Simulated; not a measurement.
# TlSbS2: the cost of one run

Computed with an electronic-structure code (DFT PBEsol, scalar-relativistic, plane waves, PAW, unless a step's input says otherwise).

## Step 1: The structure to begin with

It takes space group P4/mmm (No. 123, tetragonal). The conventional cell has a = 4.123 Å, b = 4.123 Å, c = 5.827 Å, α = 90.00°, β = 90.00°, γ = 90.00°. Around Tl (site symmetry 4/mmm) lie 6 S at 2.91 to 2.92 Å. Sb (site symmetry 4/mmm) is surrounded by 6 S at 2.91 to 2.92 Å. S (site symmetry 4/mmm) is surrounded by 2 Tl at 2.91 Å and 4 Sb at 2.92 Å. Around S (site symmetry 4/mmm) lie 2 Sb at 2.91 Å and 4 Tl at 2.92 Å.

Coordinates:

```xyz
4
Lattice="4.1227 0.0000 0.0000 0.0000 4.1227 0.0000 0.0000 0.0000 5.8268" Properties=species:S:1:pos:R:3 pbc="T T T"
Tl    0.0000    0.0000    0.0000
Sb    2.0614    2.0614    2.9134
S     0.0000    0.0000    2.9134
S     2.0614    2.0614    0.0000
```

The structure comes from the Materials Project (structure only).

## Step 2: A random distortion, cell strained

Against the listed cell: strain xx, yy, zz, yz, xz, xy = -0.3, +0.1, -0.1, +0.1, +1.0, +0.0 %; atoms moved by 0.06 Å root mean square, at most 0.08 Å.

Input file input.yaml:

```yaml
crystal:
  lattice:
    - [4.110209216, -0.0004122701, 0.04122701]
    - [-0.0004122701, 4.1250921666, 0.0059366894]
    - [0.05826779, 0.0083905618, 5.820660882]
  atoms:
    - { symbol: Tl, position: [-0.0096344605, -0.0047808463, -0.0053768986] }
    - { symbol: Sb, position: [0.4889489924, 0.4953622637, 0.5008443773] }
    - { symbol: S, position: [0.0046474387, 0.0118878376, 0.4977345975] }
    - { symbol: S, position: [0.5160380294, 0.4975331706, 0.0067979239] }
basis:
  ecutwfc: 420
kpoints:
  mp_grid: { grid: [10, 10, 6] }
hamiltonian:
  xc: pbesol
scf:
  occupations: { method: gaussian, width: 0.1 }
output:
  forces: true
  stress: true
  eigenvalues: true
```

The run is started by

```sh
> dft run input.yaml --threads 1 --pin off --max-ram 1331MiB --backend cpu --events-out ev --progress --plain --runs-dir out
```

What time and memory should one allow on 1 thread of an Arm CPU, shared host?

About 77 s, with a peak of 0.76 GiB.
